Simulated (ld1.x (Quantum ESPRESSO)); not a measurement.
# Pseudopotential generation for oxygen: PAW, PBE

Task: generate the file, and judge it by its errors in other configurations, its logarithmic derivatives, its ghosts and its cutoff.

The numbers are computed with ld1.x (Quantum ESPRESSO) 7.5 (PBE, scalar-relativistic, spin-unpolarised reference atom).

**1. The atom and the settings**

Typed settings, in words:

```
element                 : oxygen (O, Z = 8)
type                    : PAW
frozen core             : [He]
valence charge          : 6
reference configuration : 2s2 2p4
partial waves           : 2s (bound): rcut 0.95, rcutus 1.10 bohr; 2s channel at -1.4 Ry: rcut 0.95, rcutus 1.10 bohr; 2p (bound): rcut 1.65, rcutus 1.80 bohr; 2p channel at 0.2 Ry: rcut 1.65, rcutus 1.80 bohr; 3d channel at 0.05 Ry: rcut 1.45, rcutus 1.80 bohr
local potential         : all-electron potential smoothed inside 1.00 bohr (lloc = -1)
core correction         : Bessel-smoothed model core, default radius (core density twice the valence density)
augmentation charge     : BG, radius 0.95 bohr
```

**2. Generation**

O.in

```
 &input
   title='O', zed=8., rel=1, dft='PBE', iswitch=3,
   config='[He] 2s2 2p4 3d-2',
   nld=3, rlderiv=1.95, eminld=-4.0, emaxld=5.0, deld=0.02
 /
 &inputp
   pseudotype=3, lpaw=.true., tm=.true., lloc=-1, rcloc=1.00,
   nlcc=.true., new_core_ps=.true.,
   which_augfun='BG', rmatch_augfun=0.95,
   file_pseudopw='O.UPF', file_wfcaegen='ae.wfc', file_wfcncgen='nc.wfc', file_beta='beta', file_chi='chi', file_wfcusgen='us.wfc'
 /
5
2S  1  0   2.00   0.00  0.95  1.10  0.0
2S  1  0   0.00  -1.40  0.95  1.10  0.0
2P  2  1   4.00   0.00  1.65  1.80  0.0
2P  2  1   0.00   0.20  1.65  1.80  0.0
3D  3  2  -2.00   0.05  1.45  1.80  0.0
 &test
   configts(1)='2s2 2p4'
 /
```

On the command line:

```sh
$ ld1.x < O.in > O.out
```

Output in O.out (without the banner and most projector matrices):

```text
     Program LD1 v.7.5

     !!!!!!!!!!!!!!!!!!! WARNING !!!!!!!!!!!!!!!!!!!!!!!
     Message from routine ld1_readin:
     US requires at least two energies per channel 3D
     !!!!!!!!!!!!!!!!!!!!!!!!!!!!!!!!!!!!!!!!!!!!!!!!!!!
     --------------------------- All-electron run ----------------------------

     O
     scalar relativistic calculation

     atomic number is  8.00
     dft =PBE   lsd =0 sic =0 latt =0  beta=0.20 tr2=1.0E-14
     Exchange-correlation= PBE
                           (   1   4   3   4   0   0   0)
     mesh =1095 r(mesh) =  99.04343 a.u. xmin = -7.00 dx = 0.01250
     1 Ry =  13.60569312 eV, c = 137.03599908

     n l     nl                  e(Ry)          e(Ha)          e(eV)
     1 0     1S 1( 2.00)       -37.8295       -18.9148      -514.6969
     2 0     2S 1( 2.00)        -1.7611        -0.8806       -23.9616
     2 1     2P 1( 4.00)        -0.6637        -0.3319        -9.0308

     final scf error:  9.7E-15 reached in  23 iterations

     Etot =    -150.004152 Ry,     -75.002076 Ha,   -2040.910458 eV

     Ekin =     149.791567 Ry,      74.895784 Ha,    2038.018097 eV
     Encl =    -356.113718 Ry,    -178.056859 Ha,   -4845.173959 eV
     Eh   =      72.868749 Ry,      36.434374 Ha,     991.429835 eV
     Exc  =     -16.550750 Ry,      -8.275375 Ha,    -225.184431 eV

     normalization and overlap integrals

     s(1S/1S) =  1.000000  <r> =   0.1995  <r2> =    0.0538  r(max) =   0.1298
     s(2S/2S) =  1.000000  <r> =   1.1394  <r2> =    1.5805  r(max) =   0.8677
     s(2P/2P) =  1.000000  <r> =   1.2657  <r2> =    2.1375  r(max) =   0.8151

     ------------------------ End of All-electron run ------------------------

     --------------------- Generating PAW atomic setup --------------------

      Generating local potential from pseudized AE potential:
      Matching radius rcloc =   1.0000

      Local pseudo, rcloc= 0.996 Estimated cut-off energy=    24.63 Ry

      Computing core charge for nlcc:

       r > 0.34 : true rho core
      Core charge pseudized with two Bessel functions
      Integrated core pseudo-charge :   1.36
      Wfc-us  2S rcutus= 1.100  Estimated cut-off energy=    38.57 Ry
      Wfc-us  2S rcutus= 1.100  Estimated cut-off energy=    39.44 Ry
      Wfc-us  2P rcutus= 1.814  Estimated cut-off energy=    24.30 Ry
      Wfc-us  2P rcutus= 1.814  Estimated cut-off energy=    37.86 Ry
      Wfc-us  3D rcutus= 1.814  Estimated cut-off energy=    30.76 Ry

     Required augmentation: BG   radius:    0.950000
     Message from routine us2paw:
     WARNING: using Bloechl style augmentation functions is not a good idea, as analytical overlap are not implemented in pwscf: use BESSEL or GAUSS instead.
     Message from routine us2paw:
     WARNING: using Bloechl style augmentation functions is not a good idea, as analytical overlap are not implemented in pwscf: use BESSEL or GAUSS instead.
     Message from routine us2paw:
     WARNING: using Bloechl style augmentation functions is not a good idea, as analytical overlap are not implemented in pwscf: use BESSEL or GAUSS instead.
     Message from routine us2paw:
     WARNING: using Bloechl style augmentation functions is not a good idea, as analytical overlap are not implemented in pwscf: use BESSEL or GAUSS instead.
     [... 1 repeated line left out ...]
     WARNING: using Bloechl style augmentation functions is not a good idea, as analytical overlap are not implemented in pwscf: use BESSEL or GAUSS instead.
     [... 1 repeated line left out ...]
     WARNING: using Bloechl style augmentation functions is not a good idea, as analytical overlap are not implemented in pwscf: use BESSEL or GAUSS instead.
     [... 1 repeated line left out ...]
     WARNING: using Bloechl style augmentation functions is not a good idea, as analytical overlap are not implemented in pwscf: use BESSEL or GAUSS instead.
     [... 1 repeated line left out ...]
     WARNING: using Bloechl style augmentation functions is not a good idea, as analytical overlap are not implemented in pwscf: use BESSEL or GAUSS instead.
     [... 1 repeated line left out ...]
     WARNING: using Bloechl style augmentation functions is not a good idea, as analytical overlap are not implemented in pwscf: use BESSEL or GAUSS instead.
     [... 1 repeated line left out ...]
     WARNING: using Bloechl style augmentation functions is not a good idea, as analytical overlap are not implemented in pwscf: use BESSEL or GAUSS instead.
     [... 1 repeated line left out ...]
     WARNING: using Bloechl style augmentation functions is not a good idea, as analytical overlap are not implemented in pwscf: use BESSEL or GAUSS instead.
     [... 1 repeated line left out ...]
     WARNING: using Bloechl style augmentation functions is not a good idea, as analytical overlap are not implemented in pwscf: use BESSEL or GAUSS instead.
     [... 1 repeated line left out ...]
     WARNING: using Bloechl style augmentation functions is not a good idea, as analytical overlap are not implemented in pwscf: use BESSEL or GAUSS instead.
     [... 1 repeated line left out ...]
     WARNING: using Bloechl style augmentation functions is not a good idea, as analytical overlap are not implemented in pwscf: use BESSEL or GAUSS instead.
     [... 1 repeated line left out ...]
     WARNING: using Bloechl style augmentation functions is not a good idea, as analytical overlap are not implemented in pwscf: use BESSEL or GAUSS instead.
     [... 1 repeated line left out ...]
     WARNING: using Bloechl style augmentation functions is not a good idea, as analytical overlap are not implemented in pwscf: use BESSEL or GAUSS instead.
     [... 1 repeated line left out ...]
     WARNING: using Bloechl style augmentation functions is not a good idea, as analytical overlap are not implemented in pwscf: use BESSEL or GAUSS instead.
     [... 1 repeated line left out ...]
     WARNING: using Bloechl style augmentation functions is not a good idea, as analytical overlap are not implemented in pwscf: use BESSEL or GAUSS instead.
     [... 1 repeated line left out ...]
     WARNING: using Bloechl style augmentation functions is not a good idea, as analytical overlap are not implemented in pwscf: use BESSEL or GAUSS instead.
     [... 1 repeated line left out ...]
     WARNING: using Bloechl style augmentation functions is not a good idea, as analytical overlap are not implemented in pwscf: use BESSEL or GAUSS instead.
     [... 1 repeated line left out ...]
     WARNING: using Bloechl style augmentation functions is not a good idea, as analytical overlap are not implemented in pwscf: use BESSEL or GAUSS instead.
     [... 1 repeated line left out ...]
     WARNING: using Bloechl style augmentation functions is not a good idea, as analytical overlap are not implemented in pwscf: use BESSEL or GAUSS instead.
     [... 1 repeated line left out ...]
     WARNING: using Bloechl style augmentation functions is not a good idea, as analytical overlap are not implemented in pwscf: use BESSEL or GAUSS instead.
     [... 1 repeated line left out ...]
     WARNING: using Bloechl style augmentation functions is not a good idea, as analytical overlap are not implemented in pwscf: use BESSEL or GAUSS instead.
     [... 1 repeated line left out ...]
     WARNING: using Bloechl style augmentation functions is not a good idea, as analytical overlap are not implemented in pwscf: use BESSEL or GAUSS instead.
     [... 1 repeated line left out ...]
     WARNING: using Bloechl style augmentation functions is not a good idea, as analytical overlap are not implemented in pwscf: use BESSEL or GAUSS instead.
     Gaussians generated with zeta:    34.284107

     Estimated PAW energy =  -41.157239 Ryd

     The PAW screened D coefficients
     2.36269     1.62818     0.00000     0.00000     0.00000
     1.62818     1.12213     0.00000     0.00000     0.00000
     0.00000     0.00000    -0.65254    -0.32474     0.00000
     0.00000     0.00000    -0.32474    -0.18307     0.00000
     0.00000     0.00000     0.00000     0.00000    -0.00342

     The PAW descreened D coefficients (US)
     0.36640     0.24882     0.00000     0.00000     0.00000
     0.24882     0.16895     0.00000     0.00000     0.00000
     0.00000     0.00000     5.94926     3.62370     0.00000
     0.00000     0.00000     3.62370     2.18843     0.00000
     0.00000     0.00000     0.00000     0.00000    -0.02238

     ------------------- End of pseudopotential generation -------------------

     [... the all-electron block is printed once more ...]


     Computing logarithmic derivative in   1.94318
     Computing logarithmic derivative in   1.94318
     Computing the partial wave expansion
     R is outside the sphere for l=    0 j= 0.00
     R is outside the sphere for l=    0 j= 0.00
     R is outside the sphere for l=    1 j= 0.00
     R is outside the sphere for l=    1 j= 0.00
     R is outside the sphere for l=    2 j= 0.00

     ---------------------- Testing the pseudopotential ----------------------

     O
     scalar relativistic calculation

     atomic number is  8.00   valence charge is  6.00
     dft = SLA  PW   PBX  PBC   lsd =0 sic =0 latt =0  beta=0.20 tr2=1.0E-14
     mesh =1095 r(mesh) =  99.04343 xmin = -7.00 dx = 0.01250

     n l     nl             e AE (Ry)        e PS (Ry)    De AE-PS (Ry)
     1 0     2S   1( 2.00)       -1.76114       -1.76116        0.00001
     2 1     2P   1( 4.00)       -0.66375       -0.66375        0.00000

     eps = 2.0E-17  iter =  4

     Etot =    -150.004152 Ry,     -75.002076 Ha,   -2040.910458 eV
     Etotps =   -41.157266 Ry,     -20.578633 Ha,    -559.973131 eV

     Ekin =      33.197266 Ry,      16.598633 Ha,     451.671820 eV
     Encl =     -85.159613 Ry,     -42.579806 Ha,   -1158.655561 eV
     Ehrt =      27.355828 Ry,      13.677914 Ha,     372.195003 eV
     Ecxc =     -16.550748 Ry,      -8.275374 Ha,    -225.184392 eV
     (Ecc =      -4.537849 Ry,      -2.268925 Ha,     -61.740583 eV)

     ---------------------- End of pseudopotential test ----------------------
```

It took 1 s on 1 thread of Neoverse-V1, shared host. This counts the later configuration tests of the new file too.

All-electron and pseudo partial waves u(r) = r·R(r), from the program's wave files:

```
r (bohr)   2p AE   2p PS
   0.090  0.0869  0.0115
   0.180  0.2519  0.0450
   0.270  0.4202  0.0982
   0.360  0.5638  0.1674
   0.450  0.6753  0.2477
   0.540  0.7558  0.3338
   0.630  0.8081  0.4200
   0.720  0.8366  0.5011
   0.810  0.8460  0.5724
   0.900  0.8408  0.6305
   0.990  0.8248  0.6730
   1.080  0.8010  0.6990
   1.170  0.7720  0.7091
   1.260  0.7394  0.7047
   1.350  0.7049  0.6883
   1.440  0.6694  0.6631
   1.530  0.6337  0.6321
   1.620  0.5984  0.5983
   1.710  0.5638  0.5639
   1.800  0.5304  0.5304
   1.890  0.4982  0.4982
   1.980  0.4674  0.4674
   2.070  0.4381  0.4381
   2.160  0.4103  0.4103
   2.250  0.3840  0.3840
   2.340  0.3591  0.3591
```

**3. Testing the new file in other configurations**

O.test.in

```
 &input
   title='O', zed=8., rel=1, dft='PBE', iswitch=2,
   config='[He] 2s2 2p4 3d-2'
 /
 &test
   file_pseudo='O.UPF', nconf=8,
   configts(1)='2s2 2p4',
   configts(2)='2s2 2p3',
   configts(3)='2s2 2p2',
   configts(4)='2s2 2p1',
   configts(5)='2s2 2p0',
   configts(6)='2s1 2p4',
   configts(7)='2s2 2p4.3',
   configts(8)='2s1 2p5'
 /
```

On the command line:

```sh
$ ld1.x < O.test.in > O.test.out
```

O.test.out, the pseudopotential blocks:

```text
     ---------------------- Testing the pseudopotential ----------------------

     O
     scalar relativistic calculation

     atomic number is  8.00   valence charge is  6.00
     dft =SLA  PW   PBX  PBC   lsd =0 sic =0 latt =0  beta=0.20 tr2=1.0E-14
     mesh =1095 r(mesh) =  99.04343 xmin = -7.00 dx = 0.01250

     n l     nl             e AE (Ry)        e PS (Ry)    De AE-PS (Ry)
     1 0     2S   1( 2.00)       -1.76114       -1.76116        0.00001
     2 1     2P   1( 4.00)       -0.66375       -0.66375        0.00000

     eps = 1.9E-17  iter =  4

     Etot =    -150.004152 Ry,     -75.002076 Ha,   -2040.910457 eV
     Etotps =   -41.157266 Ry,     -20.578633 Ha,    -559.973131 eV

     Ekin =      33.197266 Ry,      16.598633 Ha,     451.671820 eV
     Encl =     -85.159613 Ry,     -42.579806 Ha,   -1158.655561 eV
     Ehrt =      27.355828 Ry,      13.677914 Ha,     372.195003 eV
     Ecxc =     -16.550748 Ry,      -8.275374 Ha,    -225.184392 eV
     (Ecc =      -4.537849 Ry,      -2.268925 Ha,     -61.740583 eV)

     ---------------------- End of pseudopotential test ----------------------

     ---------------------- Testing the pseudopotential ----------------------

     O
     [...]
     n l     nl             e AE (Ry)        e PS (Ry)    De AE-PS (Ry)
     1 0     2S   1( 2.00)       -2.91523       -2.91717        0.00195
     2 1     2P   1( 3.00)       -1.79705       -1.79376       -0.00329

     eps = 6.8E-15  iter = 11

     Etot =    -148.796508 Ry,     -74.398254 Ha,   -2024.479622 eV
     Etotps =   -39.950853 Ry,     -19.975426 Ha,    -543.559043 eV
     dEtot_ae =       1.207644 Ry
     dEtot_ps =       1.206413 Ry,   Delta E=       0.001231 Ry

     [...]
     ---------------------- End of pseudopotential test ----------------------

     ---------------------- Testing the pseudopotential ----------------------

     O
     [...]
     n l     nl             e AE (Ry)        e PS (Ry)    De AE-PS (Ry)
     1 0     2S   1( 2.00)       -4.28836       -4.29189        0.00353
     2 1     2P   1( 2.00)       -3.17823       -3.16739       -0.01084  !

     eps = 8.9E-16  iter = 11

     Etot =    -146.327963 Ry,     -73.163981 Ha,   -1990.893355 eV
     Etotps =   -37.488951 Ry,     -18.744475 Ha,    -510.063158 eV
     dEtot_ae =       3.676189 Ry
     dEtot_ps =       3.668315 Ry,   Delta E=       0.007874 Ry

     [...]
     ---------------------- End of pseudopotential test ----------------------

     ---------------------- Testing the pseudopotential ----------------------

     O
     [...]
     n l     nl             e AE (Ry)        e PS (Ry)    De AE-PS (Ry)
     1 0     2S   1( 2.00)       -5.84242       -5.84760        0.00519  !
     2 1     2P   1( 1.00)       -4.77428       -4.75553       -0.01876  !

     eps = 1.4E-15  iter = 12

     Etot =    -142.368669 Ry,     -71.184335 Ha,   -1937.024424 eV
     Etotps =   -33.544734 Ry,     -16.772367 Ha,    -456.399356 eV
     dEtot_ae =       7.635483 Ry
     dEtot_ps =       7.612532 Ry,   Delta E=       0.022951 Ry

     [...]
     ---------------------- End of pseudopotential test ----------------------
```

4 tests gave no usable energy difference (2s2 2p0; 2s1 2p4; 2s2 2p4.3; 2s1 2p5); the test run stopped with "negative rho".

Energies count from the reference configuration 2s2 2p4; the error is all-electron less pseudo.

```csv
valence configuration,charge,ΔE all-electron (eV),error AE − PS (meV)
2s2 2p3,+1,16.431,+17
2s2 2p2,+2,50.017,+107
2s2 2p1,+3,103.886,+312
```

**4. Logarithmic derivatives**

Taken from the files of the generation run. The phase is arctan(r·u′/u) with u = r·R, unwrapped, with energies in Ry. A pole is an energy at which the radial function vanishes at the test radius. The pseudo phase is shifted by a multiple of π to meet the all-electron one at the reference energy. Levels narrower than the energy grid can be missing from the poles. Left out: d, where the overlap operator is not positive , so their phases aren't trusted. The last column is the largest difference on the grid between −1 and +1 Ry.

| channel | radius (bohr) | reference (Ry) | poles AE | poles PS | window around the reference with phases within 0.05 rad (Ry) | largest difference near zero (rad) |
| --- | --- | --- | --- | --- | --- | --- |
| s | 1.94 | -1.76 | -1.20 | -1.20 | the whole range | 0.000 |
| p | 1.94 | -0.66 | -0.04 | -0.04 | below 3.2 | 0.000 |

Phases (rad) along the scan:

| E (Ry) | s AE | s PS | p AE | p PS |
| --- | --- | --- | --- | --- |
| -4.00 | 1.250 | 1.250 | 1.299 | 1.299 |
| -3.52 | 1.203 | 1.203 | 1.277 | 1.276 |
| -3.04 | 1.119 | 1.119 | 1.247 | 1.247 |
| -2.56 | 0.910 | 0.910 | 1.204 | 1.204 |
| -2.08 | -0.097 | -0.097 | 1.134 | 1.134 |
| -1.60 | -1.341 | -1.341 | 0.992 | 0.992 |
| -1.12 | -1.598 | -1.598 | 0.517 | 0.516 |
| -0.64 | -1.704 | -1.704 | -0.998 | -0.998 |
| -0.16 | -1.775 | -1.775 | -1.517 | -1.517 |
| 0.32 | -1.837 | -1.837 | -1.682 | -1.682 |
| 0.80 | -1.904 | -1.904 | -1.782 | -1.782 |
| 1.28 | -1.987 | -1.988 | -1.869 | -1.869 |
| 1.76 | -2.106 | -2.107 | -1.970 | -1.971 |
| 2.24 | -2.295 | -2.298 | -2.112 | -2.116 |
| 2.72 | -2.630 | -2.637 | -2.351 | -2.366 |
| 3.20 | -3.185 | -3.197 | -2.804 | -2.849 |
| 3.68 | -3.756 | -3.767 | -3.478 | -3.554 |
| 4.16 | -4.109 | -4.116 | -3.990 | -4.051 |
| 4.64 | -4.304 | -4.310 | -4.258 | -4.305 |

**5. Cutoff and ghost test in a Bessel basis**

This step uses the generator's waves and projectors in a separate script. Basis: spherical Bessel functions vanishing at 20 bohr, q² up to the cutoff; potential fixed at the reference.

No cutoffs are read. The overlap operator is not positive in d (lowest eigenvalue -0.701), so the test is not defined there. The ghost test is not conclusive.

**6. Outcome**

| quantity | value |
| --- | --- |
| cutoffs | not determined |
| bound ghosts | not determined |
| largest test error (AE − PS) | +312 meV, for 2s2 2p1 (4 tests unsolved) |
| largest phase difference near zero energy, channels read | 0.000 rad |
| lowest eigenvalue of the overlap (Bessel basis) | -0.701 (d) |

In words: The overlap operator is not positive definite in d, so a plane-wave run would break down once the basis is large enough. By total energies transferability is poor: the largest error is 312 meV on 103.9 eV, for 2s2 2p1. That test lies far up in energy; among those under 40 eV, nearer to bonding, the largest error is 17 meV. The test run broke off, so later configurations gave nothing; the verdict rests on few tests. No cutoffs are read. Ghosts could not be judged. Near zero energy the phases of the channels with partial waves that could be evaluated agree within 0.001 rad. These are tests on the free atom; a crystal test is still owed.
